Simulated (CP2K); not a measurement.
# C2H6BFN (SMILES N[B]CCF): GFN2-xTB

What is the vertical electron affinity of C2H6BFN at GFN2-xTB? 

The calculation is run with CP2K 2026.2.

2 further runs of the same task are left out: 1 that didn't finish, 1 set aside as unsound or not needed.

## Step 1: The structure to begin with

The species is C2H6BFN (11 atoms), meant as a doublet with charge 0. As SMILES, `N[B]CCF`. The coordinates come from a GFN2-xTB relaxation. This is one conformer, not always the lowest.

Bond lengths: N1–B2 1.372 Å, B2–C3 1.592 Å, C3–C4 1.524 Å, C4–F5 1.379 Å, N1–H6 1.007 Å, N1–H7 1.016 Å, C3–H8 1.093 Å, C3–H9 1.097 Å, C4–H10 1.095 Å, C4–H11 1.097 Å. Some angles: N1–B2–C3 121.8°, B2–C3–C4 115.3°, C3–C4–F5 110.6°, B2–N1–H6 124.9°, B2–N1–H7 123.9°, B2–C3–H8 109.1°, B2–C3–H9 110.5°, C4–C3–H8 106.8°, C4–C3–H9 107.8°, C3–C4–H10 111.7°.

## Step 2: Energy and forces at GFN2-xTB

The input, molecule.xyz:

```xyz
11

N     -0.101570     1.323510     1.753860
B      0.519320     0.771140     0.662070
C     -0.301050     0.024240    -0.480060
C      0.441700    -1.106820    -1.180910
F      0.774630    -2.098070    -0.281360
H      0.368940     1.814010     2.497440
H     -1.101440     1.267600     1.926340
H     -0.579500     0.746410    -1.251840
H     -1.233890    -0.387080    -0.076220
H      1.383860    -0.762360    -1.619550
H     -0.170990    -1.592560    -1.949780
```

The input, run.inp:

```
&GLOBAL
   PROJECT_NAME run
   RUN_TYPE ENERGY_FORCE
   PRINT_LEVEL MEDIUM
&END GLOBAL
&FORCE_EVAL
   METHOD Quickstep
   &DFT
      MULTIPLICITY 2
      UNRESTRICTED_KOHN_SHAM T
      &QS
         METHOD XTB
         EPS_DEFAULT 1.0E-10
         &XTB
            GFN_TYPE TBLITE
            &TBLITE
               METHOD GFN2
            &END TBLITE
            CHECK_ATOMIC_CHARGES F
         &END XTB
      &END QS
      &POISSON
         PERIODIC NONE
         POISSON_SOLVER ANALYTIC
      &END POISSON
      &SCF
         SCF_GUESS ATOMIC
         EPS_SCF 1.0E-06
         MAX_SCF 150
         ADDED_MOS 4
         &DIAGONALIZATION
            ALGORITHM STANDARD
         &END DIAGONALIZATION
         &MIXING
            METHOD DIRECT_P_MIXING
            ALPHA 0.4
         &END MIXING
         &SMEAR ON
            METHOD FERMI_DIRAC
            ELECTRONIC_TEMPERATURE [K] 300
            FIXED_MAGNETIC_MOMENT 1.0
         &END SMEAR
      &END SCF
      &PRINT
         &MOMENTS
            PERIODIC F
            REFERENCE COM
            MAX_MOMENT 1
         &END MOMENTS
         &MO ON
            ENERGIES T
            OCCUPATION_NUMBERS T
            NDIGITS 6
            &EACH
               QS_SCF 0
            &END EACH
            ADD_LAST NUMERIC
         &END MO
         &HIRSHFELD OFF
         &END HIRSHFELD
      &END PRINT
   &END DFT
   &SUBSYS
      &CELL
         ABC 12.6 13.9 14.4
         PERIODIC NONE
      &END CELL
      &TOPOLOGY
         COORD_FILE_NAME molecule.xyz
         COORD_FILE_FORMAT XYZ
         &CENTER_COORDINATES
         &END CENTER_COORDINATES
      &END TOPOLOGY
   &END SUBSYS
   &PRINT
      &FORCES ON
      &END FORCES
   &END PRINT
&END FORCE_EVAL
```

Command:

```
OMP_NUM_THREADS=1 cp2k.psmp -i run.inp -o run.out
```

Log:

```text
CP2K| version string:                                       CP2K version 2026.2
[...]
 GLOBAL| Method name                                                        CP2K
[...]
 GLOBAL| Run type                                                   ENERGY_FORCE
[...]
                             - Atoms:                                         11
[...]
                             - Spherical basis functions:                     26
[...]
 Number of electrons:                                                         15
[...]
  *** SCF run converged in    14 steps ***
[...]
  Fermi energy:                                                -0.24771314514110
[...]
 TB_DIPOLE| Moment [Debye]         -0.52265198       2.67631769       0.38122929
 TB_DIPOLE| Derivative [a.u.]       0.00000000       0.00000000       0.00000000
[...]
 ENERGY| Total FORCE_EVAL ( QS ) energy [hartree]            -16.162165065782581
 FORCES| Atomic forces [hartree/bohr]
 FORCES|   Atom     x               y               z               |f|
 FORCES|      1 -2.45981538E-03  4.11598297E-04  1.55144142E-03   2.93718834E-03
 FORCES|      2  2.58770374E-03 -3.00762165E-04 -1.21688726E-03   2.87532313E-03
 FORCES|      3 -1.26892173E-03 -4.48133529E-04  2.27213865E-04   1.36477550E-03
 FORCES|      4  9.72328529E-05  2.92379094E-04  1.74067308E-04   3.53891495E-04
 FORCES|      5  6.17757981E-05 -1.57595607E-04  1.09431796E-04   2.01563743E-04
 FORCES|      6  2.75514700E-04  6.39051954E-05 -5.36511724E-05   2.87872667E-04
 FORCES|      7  7.44422037E-04 -3.17520145E-06 -2.41586378E-04   7.82648215E-04
 FORCES|      8 -1.09877394E-04 -4.86633408E-05 -2.15413347E-05   1.22086820E-04
 FORCES|      9  3.74502926E-05  1.53171743E-04 -4.41087932E-04   4.68425737E-04
 FORCES|     10  6.34322749E-05  8.11916723E-06 -2.26627105E-05   6.78466861E-05
 FORCES|     11 -2.89171872E-05  2.91563468E-05 -6.47375997E-05   7.66632447E-05
 FORCES| Sum    -1.70714408E-16 -1.43284093E-17 -3.32064020E-16
 FORCES| Total atomic force                                       3.73651209E-16
[...]
```

Run time: 0.84 s. Hardware: 1 thread of AMD EPYC 9R45 (Zen 5), shared host; peak memory 0.19 GiB.

## Step 3: The singlet anion

molecule.xyz is that of step 2.

The input, mol.inp:

```
&FORCE_EVAL
  METHOD Quickstep
  &DFT
    CHARGE -1
    MULTIPLICITY 1
    &QS
      METHOD XTB
      EPS_DEFAULT 1.0E-10
      &XTB
        GFN_TYPE TBLITE
        &TBLITE
          METHOD GFN2
        &END TBLITE
        CHECK_ATOMIC_CHARGES F
      &END XTB
    &END QS
    &POISSON
      PERIODIC NONE
      POISSON_SOLVER ANALYTIC
    &END POISSON
    &SCF
      SCF_GUESS ATOMIC
      EPS_SCF 1.0E-06
      MAX_SCF 150
      ADDED_MOS 2
      &DIAGONALIZATION
        ALGORITHM STANDARD
      &END DIAGONALIZATION
      &MIXING
        METHOD DIRECT_P_MIXING
        ALPHA 0.4
      &END MIXING
      &SMEAR ON
        METHOD FERMI_DIRAC
        ELECTRONIC_TEMPERATURE [K] 300
      &END SMEAR
    &END SCF
    &PRINT
      &MOMENTS
        PERIODIC F
        REFERENCE COM
        MAX_MOMENT 1
      &END MOMENTS
      &MO ON
        ENERGIES T
        OCCUPATION_NUMBERS T
        NDIGITS 6
        &EACH
          QS_SCF 0
        &END EACH
        ADD_LAST NUMERIC
      &END MO
      &HIRSHFELD OFF
      &END HIRSHFELD
    &END PRINT
  &END DFT
  &SUBSYS
    &CELL
      ABC [angstrom] 12.6 13.9 14.4
      PERIODIC NONE
    &END CELL
    &TOPOLOGY
      COORD_FILE_NAME molecule.xyz
      COORD_FILE_FORMAT XYZ
      &CENTER_COORDINATES
      &END CENTER_COORDINATES
    &END TOPOLOGY
  &END SUBSYS
  &PRINT
    &FORCES ON
    &END FORCES
  &END PRINT
&END FORCE_EVAL

&GLOBAL
  PROJECT_NAME mol
  RUN_TYPE ENERGY_FORCE
  PRINT_LEVEL MEDIUM
&END GLOBAL
```

Command:

```
OMP_NUM_THREADS=1 cp2k.psmp -i mol.inp > mol.out 2>&1
```

Log:

```text
CP2K| version string:                                       CP2K version 2026.2
[...]
 GLOBAL| Method name                                                        CP2K
[...]
 GLOBAL| Run type                                                   ENERGY_FORCE
[...]
                             - Atoms:                                         11
[...]
                             - Spherical basis functions:                     26
[...]
 Number of electrons:                                                         30
[...]
  *** SCF run converged in    15 steps ***
[...]
  Fermi energy:                                                 0.12641514459144
[...]
 TB_DIPOLE| Moment [Debye]          1.25432915      -1.76611714      -2.03568906
 TB_DIPOLE| Derivative [a.u.]       0.00000000       0.00000000       0.00000000
[...]
 ENERGY| Total FORCE_EVAL ( QS ) energy [hartree]            -16.258655661661301
 FORCES| Atomic forces [hartree/bohr]
 FORCES|   Atom     x               y               z               |f|
 FORCES|      1 -1.77401034E-02  7.23911560E-03  1.48061075E-02   2.42143942E-02
 FORCES|      2  8.67106194E-02 -1.70152467E-03 -2.79347000E-02   9.11151698E-02
 FORCES|      3 -1.68404196E-02 -1.29491422E-03  3.33170524E-03   1.72155974E-02
 FORCES|      4 -6.08725774E-03  1.35953980E-02  6.47764492E-03   1.62434429E-02
 FORCES|      5  2.81177283E-03 -9.73617544E-03  1.51729443E-03   1.02470172E-02
 FORCES|      6 -1.44002520E-03  1.96622616E-03  4.07641342E-03   4.74940673E-03
 FORCES|      7 -3.04240096E-02  2.92393219E-03  1.28117843E-02   3.31407839E-02
 FORCES|      8 -1.93732082E-03  2.76357162E-03 -6.14162245E-03   7.00785747E-03
 FORCES|      9 -1.52605654E-02 -1.05738104E-02 -3.08868761E-03   1.88210072E-02
 FORCES|     10  1.72999241E-03  7.30488673E-04 -2.94487542E-04   1.90084464E-03
 FORCES|     11 -1.52268287E-03 -5.91230756E-03 -5.56145220E-03   8.25855280E-03
 FORCES| Sum    -6.24500451E-17 -8.67361738E-19  5.55111512E-17
 FORCES| Total atomic force                                       8.35598490E-17
[...]
```

Run time: 0.84 s. Hardware: 1 thread of AMD EPYC 9R45 (Zen 5), shared host; peak memory 0.19 GiB.

## Step 4: What came out

Level: GFN2-xTB.

```
                                                  quantity         value
                             doublet C2H6BFN: total energy  -16.16217 Eh
doublet C2H6BFN: dipole moment (from atomic charges alone)        2.75 D
       doublet C2H6BFN: HOMO energy (highest over α and β)      -7.75 eV
        doublet C2H6BFN: LUMO energy (lowest over α and β)      -6.67 eV
                 doublet C2H6BFN: largest force on an atom    0.151 eV/Å
                               singlet anion: total energy  -16.25866 Eh
                                singlet anion: HOMO energy       1.48 eV
                                singlet anion: LUMO energy       4.34 eV
                              singlet anion: HOMO–LUMO gap       2.85 eV
                   singlet anion: largest force on an atom    4.685 eV/Å
         vertical electron affinity (to the singlet anion)      2.626 eV
```

A minimal valence basis can't be trusted even for the sign of an electron affinity. xTB total energies overstate such differences by several eV unless an empirical shift is taken off; none is applied here. The dipole (doublet C2H6BFN) comes from point charges on the atoms alone, without atomic dipoles, so it is partial. The HOMO (singlet anion) lies at positive energy, 1.48 eV: the electron is unbound at this level or held by a compact basis; values depend on the basis.
